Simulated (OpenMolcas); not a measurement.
# Os³⁺ among point charges: CASSCF and CASPT2 levels and susceptibility, part 2 of 2

How does a field of 4 point charges split the states of Os³⁺, and what χT follows?

OpenMolcas 26.06; ANO-RCC-VDZP, DKH2, active space 5 electrons in 5 orbitals (5d), orbitals: per spin and parity. Surroundings: 4 point charges of -2 e arranged as a square (D4h), 1.93 Å from the ion. Earlier steps stand in the parts before.

## Step 7: CASPT2: IPEA 0.25, imaginary shift 0.1 (closed shells correlated: 5s 5p)

a.inp reads:

```
>>> COPY JOB001 $Project.JobIph
&CASPT2
Multistate=1 1
Frozen=14 16
IPEA=0.25
Imaginary=0.1
MaxIter=60
WThr=0.0 0.3 0.05
PrWF=0.5
NoMix
>>> COPY JOB002 $Project.JobIph
&CASPT2
Multistate=24 1 2 3 4 5 6 7 8 9 10 11 12 13 14 15 16 17 18 19 20 21 22
23 24
NoMult
Frozen=14 16
IPEA=0.25
Imaginary=0.1
MaxIter=60
WThr=0.0 0.3 0.05
PrWF=0.5
NoMix
>>> COPY JOB003 $Project.JobIph
&CASPT2
Multistate=75 1 2 3 4 5 6 7 8 9 10 11 12 13 14 15 16 17 18 19 20 21 22
23 24 25 26 27 28 29 30 31 32 33 34 35 36 37 38 39 40 41 42 43 44 45 46
47 48 49 50 51 52 53 54 55 56 57 58 59 60 61 62 63 64 65 66 67 68 69 70
71 72 73 74 75
NoMult
Frozen=14 16
IPEA=0.25
Imaginary=0.1
MaxIter=60
WThr=0.0 0.3 0.05
PrWF=0.5
NoMix
```

Output:

```text
Orbital specifications:
      -----------------------

      Symmetry species                           1   2
                                                ag  au
      Frozen orbitals                           14  16
      Inactive orbitals                          1   3
      Active orbitals                            5   0
      Secondary orbitals                        16  13
      Deleted orbitals                           0   0
      Number of basis functions                 36  32
Type of calculation                        SS-CASPT2
      Fock operator                              state-specific
      IPEA shift                                 0.25
      Real shift                                 0.00
      Imaginary shift                            0.10
      The input orbitals will be transformed to quasi-canonical
Reference energy:      -17242.4981314405
      E2 (Non-variational):      -0.2093213475
      Shift correction:          -0.0000945762
      E2 (Variational):          -0.2094159237
      Total energy:          -17242.7075473642
      Residual norm:              0.0000001493
      Reference weight:           0.96204
      Contributions to the CASPT2 correlation energy
      Active & Virtual Only:         -0.0369392878
      One Inactive Excited:          -0.1044074446
      Two Inactive Excited:          -0.0679746150
::    CASPT2 Root  1     Total energy: -17242.70754736
Orbital specifications:
      -----------------------

      Symmetry species                           1   2
                                                ag  au
      Frozen orbitals                           14  16
      Inactive orbitals                          1   3
      Active orbitals                            5   0
      Secondary orbitals                        16  13
      Deleted orbitals                           0   0
      Number of basis functions                 36  32
Type of calculation                        SS-CASPT2
      Fock operator                              state-specific
      IPEA shift                                 0.25
      Real shift                                 0.00
      Imaginary shift                            0.10
      The input orbitals will be transformed to quasi-canonical
Reference energy:      -17242.5419114765
      E2 (Non-variational):      -0.2333848429
      Shift correction:          -0.0001858624
      E2 (Variational):          -0.2335707053
      Total energy:          -17242.7754821818
      Residual norm:              0.0000000826
      Reference weight:           0.95035
      Contributions to the CASPT2 correlation energy
      Active & Virtual Only:         -0.0562223077
      One Inactive Excited:          -0.1032821479
      Two Inactive Excited:          -0.0738803873
Reference energy:      -17242.5014122284
      E2 (Non-variational):      -0.2210193723
      Shift correction:          -0.0001245638
      E2 (Variational):          -0.2211439360
      Total energy:          -17242.7225561644
      Residual norm:              0.0000002023
      Reference weight:           0.95774
      Contributions to the CASPT2 correlation energy
      Active & Virtual Only:         -0.0468508866
      One Inactive Excited:          -0.1019993174
      Two Inactive Excited:          -0.0721691682
::    CASPT2 Root  1     Total energy: -17242.77548218
::    CASPT2 Root  2     Total energy: -17242.72255616
::    CASPT2 Root  3     Total energy: -17242.72255617
::    CASPT2 Root  4     Total energy: -17242.71365230
::    CASPT2 Root  5     Total energy: -17242.66746544
::    CASPT2 Root  6     Total energy: -17242.66772284
::    CASPT2 Root  7     Total energy: -17242.66772286
::    CASPT2 Root  8     Total energy: -17242.65284193
::    CASPT2 Root  9     Total energy: -17242.65284195
::    CASPT2 Root 10     Total energy: -17242.62296856
::    CASPT2 Root 11     Total energy: -17242.61267010
::    CASPT2 Root 12     Total energy: -17242.59451516
::    CASPT2 Root 13     Total energy: -17242.59176544
::    CASPT2 Root 14     Total energy: -17242.59430826
::    CASPT2 Root 15     Total energy: -17242.55682359
::    CASPT2 Root 16     Total energy: -17242.52171470
::    CASPT2 Root 17     Total energy: -17242.52171472
::    CASPT2 Root 18     Total energy: -17242.51967619
::    CASPT2 Root 19     Total energy: -17242.48504382
::    CASPT2 Root 20     Total energy: -17242.48504384
::    CASPT2 Root 21     Total energy: -17242.41444367
::    CASPT2 Root 22     Total energy: -17242.41444368
::    CASPT2 Root 23     Total energy: -17242.40998496
::    CASPT2 Root 24     Total energy: -17242.33407345
Orbital specifications:
      -----------------------

      Symmetry species                           1   2
                                                ag  au
      Frozen orbitals                           14  16
      Inactive orbitals                          1   3
      Active orbitals                            5   0
      Secondary orbitals                        16  13
      Deleted orbitals                           0   0
      Number of basis functions                 36  32
Type of calculation                        SS-CASPT2
      Fock operator                              state-specific
      IPEA shift                                 0.25
      Real shift                                 0.00
      Imaginary shift                            0.10
      The input orbitals will be transformed to quasi-canonical
Reference energy:      -17242.4816261190
      E2 (Non-variational):      -0.2400750249
      Shift correction:          -0.0002107583
      E2 (Variational):          -0.2402857832
      Total energy:          -17242.7219119023
      Residual norm:              0.0000004420
      Reference weight:           0.94799
      Contributions to the CASPT2 correlation energy
      Active & Virtual Only:         -0.0618969435
      One Inactive Excited:          -0.1021773383
      Two Inactive Excited:          -0.0760007431
Reference energy:      -17242.4816261190
      E2 (Non-variational):      -0.2400750184
      Shift correction:          -0.0002107581
      E2 (Variational):          -0.2402857766
      Total energy:          -17242.7219118956
      Residual norm:              0.0000004420
      Reference weight:           0.94799
      Contributions to the CASPT2 correlation energy
      Active & Virtual Only:         -0.0618969366
      One Inactive Excited:          -0.1021773387
      Two Inactive Excited:          -0.0760007431
::    CASPT2 Root  1     Total energy: -17242.72191190
::    CASPT2 Root  2     Total energy: -17242.72191190
::    CASPT2 Root  3     Total energy: -17242.71443232
::    CASPT2 Root  4     Total energy: -17242.71106194
::    CASPT2 Root  5     Total energy: -17242.70998284
::    CASPT2 Root  6     Total energy: -17242.69977683
::    CASPT2 Root  7     Total energy: -17242.68228950
::    CASPT2 Root  8     Total energy: -17242.68228949
::    CASPT2 Root  9     Total energy: -17242.68446288
::    CASPT2 Root 10     Total energy: -17242.66217489
::    CASPT2 Root 11     Total energy: -17242.66217488
::    CASPT2 Root 12     Total energy: -17242.65138487
::    CASPT2 Root 13     Total energy: -17242.65138487
::    CASPT2 Root 14     Total energy: -17242.64830062
::    CASPT2 Root 15     Total energy: -17242.64713866
::    CASPT2 Root 16     Total energy: -17242.64089020
::    CASPT2 Root 17     Total energy: -17242.62081676
::    CASPT2 Root 18     Total energy: -17242.62113369
::    CASPT2 Root 19     Total energy: -17242.61207345
::    CASPT2 Root 20     Total energy: -17242.61207347
::    CASPT2 Root 21     Total energy: -17242.60583268
::    CASPT2 Root 22     Total energy: -17242.60446300
::    CASPT2 Root 23     Total energy: -17242.60334888
::    CASPT2 Root 24     Total energy: -17242.60334888
::    CASPT2 Root 25     Total energy: -17242.59441422
::    CASPT2 Root 26     Total energy: -17242.59513700
::    CASPT2 Root 27     Total energy: -17242.59513700
::    CASPT2 Root 28     Total energy: -17242.58532053
::    CASPT2 Root 29     Total energy: -17242.58532051
::    CASPT2 Root 30     Total energy: -17242.57219231
```

This run: 11 s of run time, 1 thread of Arm Neoverse V1, shared host.

SS-CASPT2: lowest energy less the reference's lowest, -0.2336 hartree; reference weights 0.944 to 0.962.

Spin-free states, with their symmetry labels:

```
state  degeneracy  E (cm-1)  free-ion L (%)
  4B1           1         0          F (45)
   4E           2     11616          G (34)
   2E           2     11757          G (30)
  2A1           1     13399          D (37)
  4B2           1     13570          F (43)
  2A2           1     14139          G (33)
  2B1           1     14375          G (30)
  6A1           1     14910         S (100)
  2A1           1     16615          G (47)
  2B2           1     19976          D (23)
   2E           2     20453          F (41)
   4E           2     23650          G (31)
  4A2           1     23707          G (59)
   2E           2     24868          H (31)
   4E           2     26916          G (69)
   2E           2     27236          I (37)
  2A2           1     27913          F (44)
  2A1           1     28168          I (35)
  2B2           1     29540          I (36)
  4A1           1     33473          D (61)
  2B1           1     33876          I (47)
  2B2           1     33945          F (42)
  4A1           1     35733          G (97)
   2E           2     35864          G (36)
```

With spin-orbit coupling:

```
E (cm-1)  Degeneracy  Label  2S+1               g
       0           2   E1/2     4  0.74 0.74 2.99
    1240           2   E3/2     4  0.66 4.21 4.21
    7400           2   E1/2     4  1.49 1.49 3.08
   10190           2   E3/2     2  0.23 2.59 2.59
   11350           2   E1/2     4  0.07 0.07 2.67
   12030           2   E3/2     4  1.15 1.57 1.57
   12760           2   E3/2     4  0.95 3.50 3.50
   13870           2   E1/2     2  0.03 1.59 1.59
   14650           2   E1/2     2  1.11 1.71 1.71
   14940           2   E3/2     2  0.35 0.55 0.55
   17190           2   E3/2     4  0.72 2.21 2.21
   17280           2   E1/2     4  0.34 0.34 3.79
   17590           2   E1/2     2  0.10 0.10 1.40
   17610           2   E3/2     4  1.31 1.31 4.15
   18950           2   E1/2     4  2.01 2.08 2.08
   20050           2   E1/2     2  0.09 0.09 0.78
   20090           2   E3/2     4  2.24 2.43 2.43
   21190           2   E3/2     2  0.65 0.65 1.06
   22610           2            2  0.16 0.84 0.84
   23770           2            2  0.21 3.01 3.01
   24660           2   E1/2     4  1.87 1.87 2.59
   25120           2   E1/2     4  1.25 1.25 4.15
   26510           2   E3/2     2  1.22 1.76 1.76
   27230           2   E3/2     4  0.66 0.66 3.30
```

Powder χT (cm³ K/mol): 0.32 at 2 K, 0.32 at 5 K, 0.32 at 10 K, 0.34 at 20 K, 0.37 at 50 K, 0.43 at 100 K, 0.48 at 150 K, 0.54 at 200 K, 0.60 at 250 K, 0.65 at 300 K.

## Step 8: The methods side by side

A. CASSCF
B. SS-CASPT2, IPEA 0.25, imaginary shift 0.1 (closed shells correlated: 5s 5p)

```
method  ground state  first state of that spin (cm-1)  first gap with spin-orbit (cm-1)  χT at 300 K
     A           4B1                          4E 8889                            1349.2         0.65
     B           4B1                         4E 11620                            1235.2         0.65
```

## Step 9: Results

What follows sums up all 2 parts.

| quantity | value |
| --- | --- |
| method | SS-CASPT2, IPEA 0.25, imaginary shift 0.1 (closed shells correlated: 5s 5p) |
| spin-free ground state | 4B1, 1-fold in its orbital part |
| first state of the same spin within the active space | 4E at 11600 cm⁻¹ |
| lowest level | 2-fold E1/2, g = 0.74, 0.74, 2.99 |
| next level | 1235.2 cm⁻¹ |
| χT at 300 K | 0.65 cm³ K/mol |
| effective moment at 300 K | 2.29 μB |

Cost by method:

```
                                              method  time of its own steps  time with the reference
                                           A. CASSCF                   25 s                     25 s
B. SS-CASPT2, IPEA 0.25, imaginary shift 0.1, +5s 5p                   11 s                     36 s
```

Times are of one thread on a shared host.

What this shows: The spin-free ground state (4B1) comes to 45 % from free-ion F terms and has less than the highest spin computed. χT at 300 K is 0.65, against 1.88 cm³ K/mol for the spin alone, so spin-orbit coupling lowers it. The field of point charges can differ much from that of real complexes. With metal d orbitals alone active, the gaps between spin states are rough; where two lie within a few thousand cm-1, their order is open. This is an electrostatic model: the charges have no orbitals.
